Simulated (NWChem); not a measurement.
```json
[
 {"": "A", "SMILES": "[F][Sr][F]", "formula": "SrF2", "geometry optimised at": "PBE0/def2-SVP"},
 {"": "B", "SMILES": "FC(F)(F)Br", "formula": "CBrF3", "geometry optimised at": "PBE0/def2-SVP"},
 {"": "C", "SMILES": "[Ti]([F])([Br])([F])[F]", "formula": "TiBrF3", "geometry optimised at": "PBE0/def2-SVP"},
 {"": "D", "SMILES": "[Si](F)(F)(Br)F", "formula": "SiBrF3", "geometry optimised at": "PBE0/def2-SVP"}
]
```

Task: Rank by lowest singlet excitation energy, lowest first, as NWChem gives it at PBE/def2-SVPD, TDA; def2 core potentials past Kr.

Result: C (3.82 eV), A (4.39 eV), B (6.15 eV), D (6.90 eV)
